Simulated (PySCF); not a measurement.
# CoH₃S₃−: ligand-field states

What do calculations give for the ligand-field states of CoH₃S₃−?

Programs: PySCF 2.14.0, with routines of our own; each step states its level. All values are computed. Atoms count from 0.

## (1) The system as given

7 atoms, charge -1, states of the metal's open shell are computed; geometry from: model geometry, bond lengths from ionic radii.

## (2) Ligand-field states: state-averaged CASSCF in water

Job settings and geometry (Å):

```
{"job": {"kind": "lf", "basis": {"metal": "x2c-TZVPall", "ligand": "x2c-SVPall"}, "nevpt": true, "solvent": "water"}, "charge": -1, "metal": "Co", "open_shell": "d7"}
Co     0.000000     0.000000     0.000000
S      2.305000     0.000000     0.000000
H      2.555000     1.320000     0.000000
S     -1.152500     1.996189     0.000000
H     -2.420654     1.552695     0.000000
S     -1.152500    -1.996189     0.000000
H     -0.134346    -2.872695     0.000000
```

With the program's defaults for keys left out, this is: state-averaged CASSCF of the metal d shell, SC-NEVPT2 on the averaged canonical orbitals, state-interaction spin-orbit coupling.

Launch:

```console
OMP_NUM_THREADS=1 python lf_run.py task.json out
```

One launch serves the whole session: the jobs run in the order shown.

Output:

```text
basis functions 117, electrons 79, active (7e, 5o)
stage 1: DIIS on the effective Fock matrix, level shift 0.30
cycle   1  E = -2579.1328841354  dE = -2.579e+03  max|g| = 4.168e+00
cycle   2  E = -2583.8850217205  dE = -4.752e+00  max|g| = 2.678e+00
cycle   3  E = -2579.7612189780  dE =  4.124e+00  max|g| = 4.467e+00
cycle   4  E = -2588.5900269373  dE = -8.829e+00  max|g| = 6.168e-01
cycle   5  E = -2589.1368746989  dE = -5.468e-01  max|g| = 1.793e-01
cycle   6  E = -2589.1710307217  dE = -3.416e-02  max|g| = 1.305e-01
cycle   7  E = -2589.0706170172  dE =  1.004e-01  max|g| = 2.113e-01
cycle   8  E = -2588.7360816114  dE =  3.345e-01  max|g| = 4.618e-01
cycle   9  E = -2588.1223496174  dE =  6.137e-01  max|g| = 8.268e-01
cycle  10  E = -2587.4497330403  dE =  6.726e-01  max|g| = 1.131e+00
cycle  11  E = -2587.2621726968  dE =  1.876e-01  max|g| = 1.194e+00
cycle  12  E = -2587.0831532413  dE =  1.790e-01  max|g| = 1.260e+00
cycle  13  E = -2587.3281631333  dE = -2.450e-01  max|g| = 1.162e+00
cycle  14  E = -2587.6652482813  dE = -3.371e-01  max|g| = 9.948e-01
cycle  15  E = -2587.8732407157  dE = -2.080e-01  max|g| = 8.901e-01
stage 2: quasi-Newton rotations from the point of smallest gradient
cycle  17  E = -2589.1806209289  dE = -9.590e-03  max|g| = 1.866e-01
cycle  18  E = -2589.1912289725  dE = -1.061e-02  max|g| = 8.427e-03
cycle  19  E = -2589.1913928722  dE = -1.639e-04  max|g| = 2.306e-03
cycle  20  E = -2589.1914083012  dE = -1.543e-05  max|g| = 4.046e-04
cycle  21  E = -2589.1914089860  dE = -6.848e-07  max|g| = 1.427e-04
cycle  22  E = -2589.1914090530  dE = -6.700e-08  max|g| = 2.715e-05
cycle  23  E = -2589.1914090562  dE = -3.200e-09  max|g| = 9.586e-06
converged average energy = -2589.1914090562

 mult deg   label        CASSCF/cm-1   NEVPT2/cm-1
   4   2   4E''                0.0           0.0
   4   1   4A'               -30.5         106.1
   4   2   4E'               539.1         608.1
   4   1   4A''             1672.3        2380.0
   4   1   4A''             1769.6        2449.4
   4   2   4E''            17223.1       14095.5
   2   2   2E'             17560.5       16186.9
   2   1   2A''            17750.1       16518.5
   2   1   2A''            17948.1       16683.3
   2   2   2E'             18335.4       17174.2
   2   2   2E''            18726.5       17693.9
   2   1   2A'             18898.9       17945.2
   4   1   4A'             20611.2       18824.4
   2   2   2E''            21474.6       18907.3
   2   1   2A'             23304.8       19169.6
   2   2   2E''            23496.0       19343.8
   2   2   2E'             23396.1       21589.3
   2   1   2A'             25355.0       22163.2
   2   1   2A''            24489.7       23207.3
   2   1   2A''            24686.8       23393.9
   2   2   2E''            26602.3       23793.2
   2   2   2E'             25262.2       24087.9
   2   2   2E'             27150.6       24440.1
   2   2   2E''            25604.9       24521.2
   2   1   2A'             25687.3       24554.0
   2   1   2A''            40695.0       35297.9
   2   1   2A''            41051.6       35627.8
   2   2   2E'             41833.5       36750.4
   2   2   2E''            42463.4       37707.6
   2   1   2A'             42685.7       38088.7
   2   2   2E'             63365.6       53728.3
   2   2   2E''            66418.1       58094.0
   2   1   2A'             67745.4       59499.7

spin-orbit levels / cm-1
      0.00  x2  4E'' 0.51 4A' 0.47
     53.97  x2  4E'' 0.62 4A' 0.28 4E' 0.09
    199.84  x2  4E'' 0.77 4E' 0.22
    739.78  x2  4E' 0.97
    794.66  x2  4E'' 0.88 4E' 0.07 4A' 0.05
   1035.51  x2  4A' 0.65 4E' 0.22 4E'' 0.13
   1308.48  x2  4E' 0.75 4E'' 0.22
   1488.74  x2  4A' 0.43 4E'' 0.42 4E' 0.15
   1728.44  x2  4E' 0.66 4E'' 0.25 4A' 0.07
   2006.08  x2  4E' 0.75 4E'' 0.19 4A' 0.06
   2339.70  x2  4A'' 0.52 4A'' 0.48
   2923.99  x2  4A'' 0.55 4A'' 0.42
   3440.92  x2  4A'' 0.55 4A'' 0.42 4E' 0.03
   3896.28  x2  4A'' 0.51 4A'' 0.47
  14542.55  x2  4E'' 1.00
  14639.78  x2  4E'' 0.98
  14755.98  x2  4E'' 0.97
  14943.46  x2  4E'' 0.98
  16536.58  x2  2E' 0.94 2E'' 0.05
  16768.32  x2  2E' 0.51 2A'' 0.35 2A'' 0.12
  17185.70  x2  2A'' 0.46 2E' 0.26 2A'' 0.25
  17485.76  x2  2E' 0.47 2A'' 0.29 2A'' 0.23
  17677.19  x2  2E' 0.75 2E'' 0.24
  18068.71  x2  2E' 0.72 2A'' 0.18 2A'' 0.09
  18102.20  x2  2E'' 0.64 2A' 0.35
  18577.21  x2  2E'' 0.73 2E' 0.23
  18912.61  x2  2A' 0.64 2E'' 0.35
  19046.72  x2  4A' 0.52 2E'' 0.44
  19368.41  x2  2E'' 0.98
  19457.46  x2  4A' 0.92 2E'' 0.05
```

It took 4 s on 1 thread of AMD EPYC 9R45, shared host; peak memory 0.32 GiB.

From this job:

```csv
quantity,value
spin-orbit constant ζ,503 cm⁻¹
```

Powder susceptibility:

```csv
T (K),χT (cm³ K/mol),μ(eff)
2,2.853,4.78
5,3.049,4.94
10,3.373,5.19
20,3.939,5.61
30,4.296,5.86
50,4.629,6.08
75,4.802,6.20
100,4.888,6.25
150,4.968,6.30
200,5.003,6.33
250,5.017,6.33
300,5.017,6.33
```

The fields below are evaluated on a grid from the run's orbitals.

The spin density lies nearest to Co0 97 %.

## (3) Ligand-field states: state-averaged CASSCF (pyramidal angle at 95°) in water

Job settings and geometry (Å):

```
{"job": {"kind": "lf", "basis": {"metal": "x2c-TZVPall", "ligand": "x2c-SVPall"}, "nevpt": true, "solvent": "water", "reuse": true}, "charge": -1, "metal": "Co", "open_shell": "d7"}
Co     0.000000     0.000000     0.000000
S      2.296229     0.000000    -0.200894
H      2.545277     1.320000    -0.222683
S     -1.148114     1.988592    -0.200894
H     -2.415792     1.544275    -0.222683
S     -1.148114    -1.988592    -0.200894
H     -0.129485    -2.864275    -0.222683
```

Level: state-averaged CASSCF of the metal d shell, SC-NEVPT2 on the averaged canonical orbitals, state-interaction spin-orbit coupling.

Output:

```text
basis functions 117, electrons 79, active (7e, 5o)
start from the orbitals of the previous structure
stage 1: DIIS on the effective Fock matrix, level shift 0.30
cycle   1  E = -2588.7206551851  dE = -2.589e+03  max|g| = 6.698e-01
cycle   2  E = -2589.0790433821  dE = -3.584e-01  max|g| = 2.257e-01
cycle   3  E = -2589.0886724523  dE = -9.629e-03  max|g| = 1.119e-01
cycle   4  E = -2589.1635149070  dE = -7.484e-02  max|g| = 1.739e-01
cycle   5  E = -2589.1492514116  dE =  1.426e-02  max|g| = 6.882e-02
cycle   6  E = -2589.1648600491  dE = -1.561e-02  max|g| = 8.220e-02
cycle   7  E = -2589.1784003040  dE = -1.354e-02  max|g| = 4.450e-02
cycle   8  E = -2589.1732837784  dE =  5.117e-03  max|g| = 5.412e-02
cycle   9  E = -2589.1253275498  dE =  4.796e-02  max|g| = 1.008e-01
cycle  10  E = -2588.9198461811  dE =  2.055e-01  max|g| = 2.821e-01
cycle  11  E = -2588.4343801584  dE =  4.855e-01  max|g| = 6.362e-01
cycle  12  E = -2587.7184032120  dE =  7.160e-01  max|g| = 1.012e+00
cycle  13  E = -2587.2164588480  dE =  5.019e-01  max|g| = 1.241e+00
cycle  14  E = -2586.7542901241  dE =  4.622e-01  max|g| = 1.456e+00
cycle  15  E = -2586.5031474448  dE =  2.511e-01  max|g| = 1.546e+00
stage 2: quasi-Newton rotations from the point of smallest gradient
cycle  17  E = -2589.1890684595  dE = -1.067e-02  max|g| = 5.478e-02
cycle  18  E = -2589.1898766979  dE = -8.082e-04  max|g| = 2.714e-02
cycle  19  E = -2589.1902552547  dE = -3.786e-04  max|g| = 2.191e-03
cycle  20  E = -2589.1902640299  dE = -8.775e-06  max|g| = 8.241e-04
cycle  21  E = -2589.1902655699  dE = -1.540e-06  max|g| = 1.173e-04
cycle  22  E = -2589.1902656113  dE = -4.132e-08  max|g| = 2.962e-05
cycle  23  E = -2589.1902656165  dE = -5.253e-09  max|g| = 8.125e-06
converged average energy = -2589.1902656165

 mult deg   label        CASSCF/cm-1   NEVPT2/cm-1
   4   1   4A                  0.0           0.0
   4   2   4E                122.5          37.8
   4   2   4E                795.6         956.7
   4   1   4A               1943.0        2619.4
   4   1   4A               2049.0        2907.7
   4   2   4E              17436.0       14322.1
   2   2   2E              17714.1       16297.0
   2   1   2A              17921.1       16672.2
   2   1   2A              18115.3       16816.1
   2   2   2E              18382.4       17003.3
   2   2   2E              18888.6       17824.9
   2   1   2A              19102.2       18168.0
   4   1   4A              20732.6       18917.6
   2   2   2E              21788.6       19362.8
   2   1   2A              23392.9       19400.5
   2   2   2E              23211.1       20194.3
   2   2   2E              24147.5       21298.1
   2   1   2A              24686.4       22936.6
   2   1   2A              25746.6       23031.2
   2   1   2A              24761.0       23273.1
   2   2   2E              26805.2       24041.9
   2   2   2E              25391.0       24168.9
   2   2   2E              27369.6       24726.2
   2   2   2E              25800.0       24754.3
   2   1   2A              25911.6       24887.9
   2   1   2A              40894.3       35503.7
   2   1   2A              41246.2       35817.2
   2   2   2E              42015.1       36939.1
   2   2   2E              42619.7       37842.8
   2   1   2A              42853.4       38243.3
   2   2   2E              63582.7       53972.9
   2   2   2E              66585.8       58241.6
   2   1   2A              67865.2       59605.8

spin-orbit levels / cm-1
      0.00  x2  4A 0.50 4E 0.48
    111.38  x2  4E 0.55 4A 0.38 4E 0.07
    347.34  x2  4E 0.80 4E 0.18
    716.25  x2  4E 0.82 4E 0.17
   1002.77  x2  4A 0.58 4E 0.28 4E 0.12
   1146.57  x2  4E 0.57 4E 0.23 4A 0.18
   1533.90  x2  4E 0.39 4E 0.38 4A 0.21
   1656.93  x2  4E 0.77 4E 0.13 4A 0.07
   1985.34  x2  4E 0.79 4E 0.16
   2263.10  x2  4E 0.84 4E 0.14
   2757.53  x2  4A 0.57 4A 0.40
   3272.88  x2  4A 0.74 4A 0.22 4E 0.03
   3838.53  x2  4A 0.73 4A 0.23 4E 0.04
   4242.57  x2  4A 0.58 4A 0.40
  14782.59  x2  4E 1.00
  14892.86  x2  4E 0.99
  15008.08  x2  4E 0.98
  15187.49  x2  4E 0.98
  16656.70  x2  2E 0.93 2E 0.04
  16890.19  x2  2E 0.51 2A 0.33 2A 0.12
  17235.62  x2  2E 0.42 2A 0.36 2A 0.18
  17617.19  x2  2E 0.46 2A 0.31 2A 0.21
  17618.90  x2  2E 0.82 2E 0.14
  18007.30  x2  2E 0.55 2A 0.29 2A 0.16
  18291.22  x2  2E 0.68 2A 0.30
  18650.85  x2  2E 0.83 2E 0.14
  19116.26  x2  2A 0.68 2E 0.31
  19421.22  x2  4A 0.88 2E 0.07
  19594.09  x2  4A 0.97
  19839.96  x2  2E 0.98
```

Run time: 3 s. Hardware: 1 thread of AMD EPYC 9R45, shared host; peak memory 0.33 GiB.

Warnings kept with the result: spin Hamiltonian not valid, low-lying orbital states.

In short:

```csv
quantity,value
spin-orbit constant ζ,503 cm⁻¹
```

Powder susceptibility:

```csv
T (K),χT (cm³ K/mol),μ(eff)
2,2.692,4.64
20,3.241,5.09
100,4.501,6.00
300,4.833,6.22
```

## (4) Ligand-field states: state-averaged CASSCF (pyramidal angle at 100°) in water

Job settings and geometry (Å):

```
{"job": {"kind": "lf", "basis": {"metal": "x2c-TZVPall", "ligand": "x2c-SVPall"}, "nevpt": true, "solvent": "water", "reuse": true}, "charge": -1, "metal": "Co", "open_shell": "d7"}
Co     0.000000     0.000000     0.000000
S      2.269982     0.000000    -0.400259
H      2.516184     1.320000    -0.443671
S     -1.134991     1.965862    -0.400259
H     -2.401245     1.519079    -0.443671
S     -1.134991    -1.965862    -0.400259
H     -0.114938    -2.839079    -0.443671
```

With the program's defaults for keys left out, this is: state-averaged CASSCF of the metal d shell, SC-NEVPT2 on the averaged canonical orbitals, state-interaction spin-orbit coupling.

Output:

```text
basis functions 117, electrons 79, active (7e, 5o)
start from the orbitals of the previous structure
stage 1: DIIS on the effective Fock matrix, level shift 0.30
cycle   1  E = -2588.7364707304  dE = -2.589e+03  max|g| = 6.840e-01
cycle   2  E = -2589.0768950760  dE = -3.404e-01  max|g| = 2.270e-01
cycle   3  E = -2589.0867060710  dE = -9.811e-03  max|g| = 1.145e-01
cycle   4  E = -2589.1593863084  dE = -7.268e-02  max|g| = 1.712e-01
cycle   5  E = -2589.1523275492  dE =  7.059e-03  max|g| = 7.325e-02
cycle   6  E = -2589.1681270885  dE = -1.580e-02  max|g| = 5.091e-02
cycle   7  E = -2589.1654951003  dE =  2.632e-03  max|g| = 5.943e-02
cycle   8  E = -2589.1256710083  dE =  3.982e-02  max|g| = 1.182e-01
cycle   9  E = -2588.9454192550  dE =  1.803e-01  max|g| = 2.516e-01
cycle  10  E = -2588.4929079466  dE =  4.525e-01  max|g| = 5.908e-01
cycle  11  E = -2587.8600315822  dE =  6.329e-01  max|g| = 9.352e-01
cycle  12  E = -2587.3454211206  dE =  5.146e-01  max|g| = 1.163e+00
cycle  13  E = -2586.9269244304  dE =  4.185e-01  max|g| = 1.353e+00
cycle  14  E = -2586.5472526777  dE =  3.797e-01  max|g| = 1.537e+00
cycle  15  E = -2586.4670399893  dE =  8.021e-02  max|g| = 1.555e+00
stage 2: quasi-Newton rotations from the point of smallest gradient
cycle  17  E = -2589.1858543349  dE = -1.773e-02  max|g| = 4.195e-02
cycle  18  E = -2589.1865114676  dE = -6.571e-04  max|g| = 2.773e-02
cycle  19  E = -2589.1868292816  dE = -3.178e-04  max|g| = 2.388e-03
cycle  20  E = -2589.1868407197  dE = -1.144e-05  max|g| = 1.017e-03
cycle  21  E = -2589.1868426747  dE = -1.955e-06  max|g| = 1.480e-04
cycle  22  E = -2589.1868427314  dE = -5.667e-08  max|g| = 3.023e-05
cycle  23  E = -2589.1868427383  dE = -6.852e-09  max|g| = 8.669e-06
converged average energy = -2589.1868427383

 mult deg   label        CASSCF/cm-1   NEVPT2/cm-1
   4   1   4A                  0.0           0.0
   4   2   4E                320.2         354.2
   4   2   4E               1282.9        1872.4
   4   1   4A               2241.7        3175.1
   4   1   4A               2821.9        4258.9
   4   2   4E              17848.4       15046.5
   2   2   2E              17950.4       16645.8
   2   2   2E              18371.9       16811.0
   2   1   2A              18209.5       17177.4
   2   1   2A              18394.0       17260.9
   2   2   2E              19144.8       18239.6
   2   1   2A              19485.6       18873.3
   4   1   4A              20880.5       19245.1
   2   1   2A              23521.9       19963.4
   2   2   2E              23276.1       20473.2
   2   2   2E              22434.9       20502.8
   2   2   2E              25003.9       22752.7
   2   1   2A              24703.2       22853.5
   2   1   2A              25233.2       23714.0
   2   1   2A              26456.6       24431.2
   2   2   2E              25581.7       24505.7
   2   2   2E              27199.4       24838.4
   2   2   2E              26160.5       25494.6
   2   2   2E              27789.3       25585.0
   2   1   2A              26383.4       25888.6
   2   1   2A              41265.9       36161.3
   2   1   2A              41605.6       36430.3
   2   2   2E              42335.0       37541.2
   2   2   2E              42870.2       38301.8
   2   1   2A              43138.7       38761.4
   2   2   2E              64009.6       54738.5
   2   2   2E              66867.7       58748.6
   2   1   2A              68006.3       59970.2

spin-orbit levels / cm-1
      0.00  x2  4A 0.61 4E 0.38
    166.34  x2  4A 0.62 4E 0.34
    627.76  x2  4E 0.86 4E 0.12
    817.56  x2  4E 0.94 4E 0.05
   1004.86  x2  4E 0.56 4A 0.35 4E 0.07
   1267.24  x2  4E 0.57 4A 0.34 4E 0.09
   2203.70  x2  4E 0.85 4E 0.09
   2366.38  x2  4E 0.90 4E 0.05
   2612.60  x2  4E 0.88 4E 0.09
   2852.88  x2  4E 0.89 4E 0.10
   3445.47  x2  4A 0.78 4A 0.19
   3756.43  x2  4A 0.92 4E 0.04 4A 0.03
   4933.02  x2  4A 0.93 4E 0.04 4A 0.03
   5145.67  x2  4A 0.79 4A 0.18
  15334.28  x2  4E 1.00
  15442.33  x2  4E 0.99
  15560.72  x2  4E 0.98
  15739.75  x2  4E 0.98
  16764.71  x2  2E 0.80 2E 0.18
  17064.85  x2  2E 0.56 2A 0.27 2E 0.15
  17175.35  x2  2E 0.46 2A 0.26 2E 0.23
  17459.43  x2  2E 0.76 2E 0.16 2E 0.06
  17856.24  x2  2E 0.38 2A 0.32 2A 0.27
  18058.37  x2  2A 0.45 2A 0.36 2E 0.18
  18643.31  x2  2E 0.80 2A 0.18
  18784.34  x2  2E 0.92 2E 0.05
  19563.09  x2  2A 0.79 2E 0.19
  19588.67  x2  4A 0.88 2E 0.09
  19755.87  x2  4A 0.97
  20517.30  x2  2A 0.87 2E 0.06
```

Wall time 3 s (1 thread of AMD EPYC 9R45, shared host); peak memory 0.32 GiB.

Key values:

```csv
quantity,value
spin-orbit constant ζ,503 cm⁻¹
```

Powder susceptibility:

```csv
T (K),χT (cm³ K/mol),μ(eff)
2,2.499,4.47
20,2.829,4.76
100,3.896,5.58
300,4.386,5.92
```

(Part 1 of 2 ends here.)
